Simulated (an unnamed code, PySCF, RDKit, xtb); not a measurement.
# CH5ClGeSi: a search for the lowest isomer, part 3 of 3

Given the formula CH5ClGeSi and nothing else, which arrangement of the atoms is the most stable in the gas at 298.15 K, and what are its properties?

xtb, the unnamed code and PySCF; isolated molecules.

## (14) Density, orbitals and dipole (PBE0/def2-TZVPD)

input.yaml reads:

```yaml
crystal:
  periodic: [false, false, false]
  atoms:
    - symbol: C
      position_ang: [-0.847782, -0.367263, 0.314988]
    - symbol: Cl
      position_ang: [1.580936, -2.298219, -0.076670]
    - symbol: Ge
      position_ang: [-0.284530, -1.657658, -1.084720]
    - symbol: Si
      position_ang: [0.306304, 1.132947, 0.280182]
    - symbol: H
      position_ang: [-1.885423, -0.047738, 0.113922]
    - symbol: H
      position_ang: [0.788423, 1.365053, -1.121997]
    - symbol: H
      position_ang: [-0.406784, 2.371970, 0.716704]
    - symbol: H
      position_ang: [-0.793764, -0.823517, 1.318901]
    - symbol: H
      position_ang: [1.495091, 0.903205, 1.146999]
basis:
  gaussian:
    orbitals: def2-TZVPD
hamiltonian:
  xc: {name: PBE0}
output: {forces: true, orbitals: {seedname: orbitals}}
```

On the command line:

```sh
$ dft run input.yaml --threads 2 --pin off --max-ram 4350MiB --events-out events.jsonl --progress --plain --runs-dir runs
```

The log of the run, shortened:

```text
Warning: RAYON_NUM_THREADS=2 ignored (pool sized by the plan → 2); use --threads N
Functional definition: PBE0
  name "PBE0"
[...]
1459 factors; their error is unknown
[...]
mean field -78022.97163386 eV, -2867.2913216746 hartree, gradient 2.7e-5 eV, S^2 0.000000; 0 other end points of the search recorded, 0 dependent functions left out
[...]
reference -78022.97167886 eV, -2867.2913233286 hartree; 37, 37 occupied and 188, 188 virtual orbitals, 1459 factors
[...]
Atom 4 at    -1.885423    -0.047738     0.113922 Å, force     0.305741    -0.089161     0.050612 eV/Å
Atom 5 at     0.788423     1.365053    -1.121997 Å, force    -0.040154    -0.025128     0.113001 eV/Å
Atom 6 at    -0.406784     2.371970     0.716704 Å, force     0.059466    -0.110043    -0.038843 eV/Å
Atom 7 at    -0.793764    -0.823517     1.318901 Å, force    -0.007659     0.124114    -0.305236 eV/Å
Atom 8 at     1.495091     0.903205     1.146999 Å, force    -0.106804     0.020475    -0.071082 eV/Å
Dipole moment:    -0.473903     0.139667    -0.010104 e Å
```

Run time: 6.9 s. Hardware: 2 threads of Intel Xeon 6975P-C (Granite Rapids), shared host; peak memory 0.74 GiB.

## (15) Frequencies after a tight-binding relaxation (GFN2-xTB)

start.xyz reads:

```xyz
9
c291
C     -0.847782    -0.367263     0.314988
Cl     1.580936    -2.298219    -0.076670
Ge    -0.284530    -1.657658    -1.084720
Si     0.306304     1.132947     0.280182
H     -1.885423    -0.047738     0.113922
H      0.788423     1.365053    -1.121997
H     -0.406784     2.371970     0.716704
H     -0.793764    -0.823517     1.318901
H      1.495091     0.903205     1.146999
```

On the command line:

```sh
$ xtb start.xyz --gfn 2 --ohess tight
```

The log of the run, shortened:

```text
[...]
         ::                     SUMMARY                     ::
         :::::::::::::::::::::::::::::::::::::::::::::::::::::
         :: total energy             -12.954988917673 Eh    ::
         :: gradient norm              0.000248711823 Eh/a0 ::
         :: HOMO-LUMO gap              2.905652710581 eV    ::
         ::.................................................::
         :: SCC energy               -13.032640258335 Eh    ::
         :: -> isotropic ES            0.004451796083 Eh    ::
         :: -> anisotropic ES          0.004195369472 Eh    ::
         :: -> anisotropic XC          0.003126449523 Eh    ::
         :: -> dispersion             -0.007017933968 Eh    ::
         :: repulsion energy           0.077651340662 Eh    ::
         :: add. restraining           0.000000000000 Eh    ::
         :: total charge               0.000000000000 e     ::
         :::::::::::::::::::::::::::::::::::::::::::::::::::::
[...]
          | TOTAL ENERGY              -12.954988917677 Eh   |
          | TOTAL ENTHALPY            -12.896652104823 Eh   |
          | TOTAL FREE ENERGY         -12.938146049502 Eh   |
          | GRADIENT NORM               0.000248643312 Eh/α |
[...]
```

## (16) Electronic excitations (TD-PBE0/def2-SVPD)

An in-house driver calls PySCF's response routines at TD-PBE0/def2-SVPD; it has no typed input.

The log of the run:

```text
coarse grid: 37688 points
cycle   1  E = -2866.6747027074  dE = -6.438e-01  |g| = 5.185e-01  |ddm| = 3.144e+00
cycle   2  E = -2866.6094642955  dE =  6.524e-02  |g| = 7.250e-01  |ddm| = 1.491e+00
cycle   3  E = -2866.7361600893  dE = -1.267e-01  |g| = 4.300e-02  |ddm| = 8.528e-01
cycle   4  E = -2866.7366857379  dE = -5.256e-04  |g| = 2.018e-02  |ddm| = 9.585e-02
cycle   5  E = -2866.7368003249  dE = -1.146e-04  |g| = 6.350e-03  |ddm| = 3.338e-02
cycle   6  E = -2866.7368134739  dE = -1.315e-05  |g| = 1.226e-03  |ddm| = 9.490e-03
cycle   7  E = -2866.7368138344  dE = -3.604e-07  |g| = 1.870e-04  |ddm| = 1.665e-03
final grid: 74784 points
cycle   8  E = -2866.7368077387  dE = -3.486e-08  |g| = 1.788e-04  |ddm| = 2.990e-03
cycle   9  E = -2866.7368077390  dE = -3.292e-10  |g| = 1.902e-04  |ddm| = 4.709e-04
cycle  10  E = -2866.7368077443  dE = -5.338e-09  |g| = 1.447e-05  |ddm| = 2.036e-04
cycle  11  E = -2866.7368077444  dE = -4.047e-11  |g| = 4.902e-06  |ddm| = 2.281e-05
converged SCF energy = -2866.7368077444

Static polarisability (au): isotropic 88.021, principal 72.246 89.212 102.604

Singlet excitations
state   eV       nm        f      main configurations
  1   3.0227    410.2   0.00975   H->L 0.99
  2   4.9662    249.7   0.00378   H-1->L 0.94
  3   5.2834    234.7   0.00949   H-2->L 0.70, H->L+1 0.25
  4   5.4990    225.5   0.01911   H-3->L 0.74, H->L+1 0.13
  5   5.6056    221.2   0.11199   H->L+1 0.56, H-2->L 0.17, H-3->L 0.17
  6   5.8109    213.4   0.01399   H-4->L 0.60, H-5->L 0.31
  7   5.9128    209.7   0.01007   H-5->L 0.57, H-4->L 0.36
  8   6.3857    194.2   0.03120   H->L+2 0.90

Triplet excitations (Tamm-Dancoff, eV): 2.0127 4.5988 4.6301
```

The roots found:

```
excited state  energy (eV)  strength
            1        3.023    0.0097
            2        4.966    0.0038
            3        5.283    0.0095
            4        5.499    0.0191
            5        5.606    0.1120
            6        5.811    0.0140
            7        5.913    0.0101
            8        6.386    0.0312
```

## (17) NMR shieldings (GIAO PBE0/pcSseg-1)

An in-house driver calls PySCF's response routines at GIAO PBE0/pcSseg-1; it has no typed input.

The log of the run:

```text
coarse grid: 37688 points
cycle   1  E = -2866.9025972514  dE = -6.835e-01  |g| = 9.188e-01  |ddm| = 2.791e+00
cycle   2  E = -2866.8020576912  dE =  1.005e-01  |g| = 1.088e+00  |ddm| = 1.511e+00
cycle   3  E = -2866.9900525509  dE = -1.880e-01  |g| = 1.288e-01  |ddm| = 1.022e+00
cycle   4  E = -2866.9944608779  dE = -4.408e-03  |g| = 3.825e-02  |ddm| = 2.023e-01
cycle   5  E = -2866.9947962122  dE = -3.353e-04  |g| = 7.589e-03  |ddm| = 4.358e-02
cycle   6  E = -2866.9948099482  dE = -1.374e-05  |g| = 3.456e-03  |ddm| = 1.196e-02
cycle   7  E = -2866.9948129993  dE = -3.051e-06  |g| = 4.935e-04  |ddm| = 3.470e-03
final grid: 74784 points
cycle   8  E = -2866.9948370196  dE = -4.345e-08  |g| = 4.559e-04  |ddm| = 1.281e-03
cycle   9  E = -2866.9948370162  dE =  3.429e-09  |g| = 4.854e-04  |ddm| = 8.505e-04
cycle  10  E = -2866.9948370594  dE = -4.319e-08  |g| = 5.387e-05  |ddm| = 4.200e-04
cycle  11  E = -2866.9948370602  dE = -8.367e-10  |g| = 1.040e-05  |ddm| = 7.043e-05
converged SCF energy = -2866.9948370602

GIAO shielding tensors (ppm)
atom      isotropic    diamagn.    paramagn.     s11        s22        s33       span
  0 C      141.672     257.316    -115.644     76.066    156.198    192.753    116.687
  1 Cl     464.867    1148.651    -683.784   -169.486    560.700   1003.389   1172.875
  2 Ge     227.774    2752.365   -2524.590  -1382.198   1001.616   1063.906   2446.103
  3 Si     451.110     878.676    -427.566    391.763    455.380    506.186    114.423
  4 H       28.775      30.822      -2.047     25.588     28.028     32.709      7.120
  5 H       27.729      28.330      -0.601     24.850     26.380     31.958      7.108
  6 H       27.497      27.954      -0.457     23.664     25.321     33.506      9.843
  7 H       29.370      30.554      -1.184     26.232     27.020     34.859      8.627
  8 H       27.373      28.314      -0.941     23.119     26.678     32.323      9.204
```

Isotropic shieldings, averaged over atoms that the bond graph makes equivalent (absolute, not shifts):

```
     atoms  shielding (ppm)
        C1            141.7
       Cl2            464.9
       Ge3            227.8
       Si4            451.1
    H5, H8            29.07
H6, H7, H9            27.53
```

## (18) The cation at the same geometry (PBE0/def2-TZVPD)

input.yaml reads:

```yaml
crystal:
  periodic: [false, false, false]
  atoms:
    - {symbol: C, position_ang: [-0.847782, -0.367263, 0.314988]}
    - {symbol: Cl, position_ang: [1.580936, -2.298219, -0.076670]}
    - {symbol: Ge, position_ang: [-0.284530, -1.657658, -1.084720]}
    - {symbol: Si, position_ang: [0.306304, 1.132947, 0.280182]}
    - {symbol: H, position_ang: [-1.885423, -0.047738, 0.113922]}
    - {symbol: H, position_ang: [0.788423, 1.365053, -1.121997]}
    - {symbol: H, position_ang: [-0.406784, 2.371970, 0.716704]}
    - {symbol: H, position_ang: [-0.793764, -0.823517, 1.318901]}
    - {symbol: H, position_ang: [1.495091, 0.903205, 1.146999]}
basis:
  gaussian:
    orbitals: def2-TZVPD
total_charge: 1
magnetization:
  spin_polarized: true
  initial_magnetization: 1
hamiltonian:
  xc: {name: PBE0}
```

On the command line:

```sh
$ dft run input.yaml --threads 2 --pin off --max-ram 4350MiB --events-out events.jsonl --progress --plain --runs-dir runs
```

The log of the run, shortened:

```text
Warning: RAYON_NUM_THREADS=2 ignored (pool sized by the plan → 2); use --threads N
[... 2 set-up lines as earlier in the session ...]
[...]
1459 factors; their error is unknown
[...]
mean field -78014.06877224 eV, -2866.9641475446 hartree, gradient 6.4e-5 eV, S^2 0.758119; 0 other end points of the search recorded, 0 dependent functions left out
reference -78014.06881543 eV, -2866.9641491320 hartree; 37, 36 occupied and 188, 189 virtual orbitals, 1459 factors
Total energy: -78014.06881543 eV, -2866.9641491320 hartree
```

Run time: 7.5 s. Hardware: 2 threads of Intel Xeon 6975P-C (Granite Rapids), shared host; peak memory 0.92 GiB.

Difference from the parent: 8.90 eV.

## (19) The anion at the same geometry (PBE0/def2-TZVPD)

input.yaml, as its differences from that of step 18:

```diff
@@ -15,3 +15,5 @@
     orbitals: def2-TZVPD
-total_charge: 1
+total_charge: -1
+hamiltonian:
+  xc: {name: PBE0}
 magnetization:
@@ -19,3 +21,3 @@
   initial_magnetization: 1
-hamiltonian:
-  xc: {name: PBE0}
+scf:
+  lower_state_search: "off"
```

On the command line:

```sh
$ dft run input.yaml --threads 2 --pin off --max-ram 4350MiB --events-out events.jsonl --progress --plain --runs-dir runs
```

The log of the run, shortened:

```text
Warning: RAYON_NUM_THREADS=2 ignored (pool sized by the plan → 2); use --threads N
[... 2 set-up lines as earlier in the session ...]
[...]
1459 factors; their error is unknown
[...]
mean field -78023.99120337 eV, -2867.3287901630 hartree, gradient 7.0e-6 eV, S^2 0.755763; 0 other end points of the search recorded, 0 dependent functions left out
reference -78023.99125284 eV, -2867.3287919810 hartree; 38, 37 occupied and 187, 188 virtual orbitals, 1459 factors
Total energy: -78023.99125284 eV, -2867.3287919810 hartree
Checks for a lower state left out: stability, starts, cluster_reference, orbital_swaps, neighbouring_geometries, increment
```

It took 6.3 s on 2 threads of Intel Xeon 6975P-C (Granite Rapids), shared host; peak memory 0.84 GiB.

Parent less the species with the added electron: 1.02 eV.

## (20) The triplet at the same geometry (PBE0/def2-TZVPD)

input.yaml, as its differences from that of step 19:

```diff
@@ -15,9 +15,6 @@
     orbitals: def2-TZVPD
-total_charge: -1
-hamiltonian:
-  xc: {name: PBE0}
 magnetization:
   spin_polarized: true
-  initial_magnetization: 1
-scf:
-  lower_state_search: "off"
+  initial_magnetization: 2
+hamiltonian:
+  xc: pbe0
```

On the command line:

```sh
$ dft run input.yaml --threads 2 --pin off --max-ram 4350MiB --events-out events.jsonl --progress --plain --runs-dir runs
```

The log of the run, shortened:

```text
Warning: RAYON_NUM_THREADS=2 ignored (pool sized by the plan → 2); use --threads N
[... 2 set-up lines as earlier in the session ...]
[...]
1459 factors; their error is unknown
[...]
mean field -78020.93811664 eV, -2867.2165912952 hartree, gradient 5.3e-5 eV, S^2 2.004866; 0 other end points of the search recorded, 0 dependent functions left out
reference -78020.93816284 eV, -2867.2165929932 hartree; 38, 36 occupied and 187, 189 virtual orbitals, 1459 factors
Total energy: -78020.93816284 eV, -2867.2165929932 hartree
```

Wall time 9.6 s (2 threads of Intel Xeon 6975P-C (Granite Rapids), shared host); peak memory 0.96 GiB.

It lies 2.03 eV above the singlet.

## (21) Results

The summary covers parts 1 to 3.

| quantity | value |
| --- | --- |
| lowest structure found | [SiH3][CH2][Ge][Cl], singlet, C1 |
| next finalist | C[SiH2][Ge][Cl], singlet, 3.3 kcal/mol higher in G |
| share at equilibrium, among the finalists | 99.5 % |
| funnel | 153 starts, 118 minima at GFN2-xTB, 19 screening runs, 2 rescued, 6 relaxed, 4 ranked |
| harmonic wavenumbers, lowest and highest (r2SCAN-D4/def2-SVP) | 50 and 3129 cm⁻¹ |
| rotational constants, same geometry | 0.1197, 0.05793, 0.04268 cm⁻¹ |
| dipole moment (PBE0/def2-TZVPD) | 2.37 D |
| HOMO energy (PBE0/def2-TZVPD) | -7.00 eV |
| LUMO energy (PBE0/def2-TZVPD) | -2.72 eV |
| HOMO–LUMO gap (PBE0/def2-TZVPD) | 4.28 eV |
| lowest excitation (TD-PBE0/def2-SVPD) | 3.02 eV (f = 0.010) |
| strongest of the states computed, same level | 5.61 eV (f = 0.112) |
| lowest triplet excitation, same level, Tamm-Dancoff | 2.01 eV |
| vertical ionisation energy | 8.90 eV |
| vertical electron affinity | 1.02 eV |
| vertical triplet less singlet | +2.03 eV |

**Reading.** The search ends on `[SiH3][CH2][Ge][Cl]`. Among the finalists first place is clear (3.3 kcal/mol); structures outside the list aren't covered. HF/def2-SVP and MP2/def2-SVP already put its bonding pattern lowest among the structures in one piece; r2SCAN-D4/def2-SVP, relaxed favours the singlet C[SiH2][Ge][Cl]. 6 minima inside the window were never screened. Lowest found is not proven lowest: the search is finite, and each finalist counts with one conformer. Patterns outside the rules of the enumeration were met only by chance. The lowest isomer need not be the one that is made and kept in a bottle, which depends on barriers.
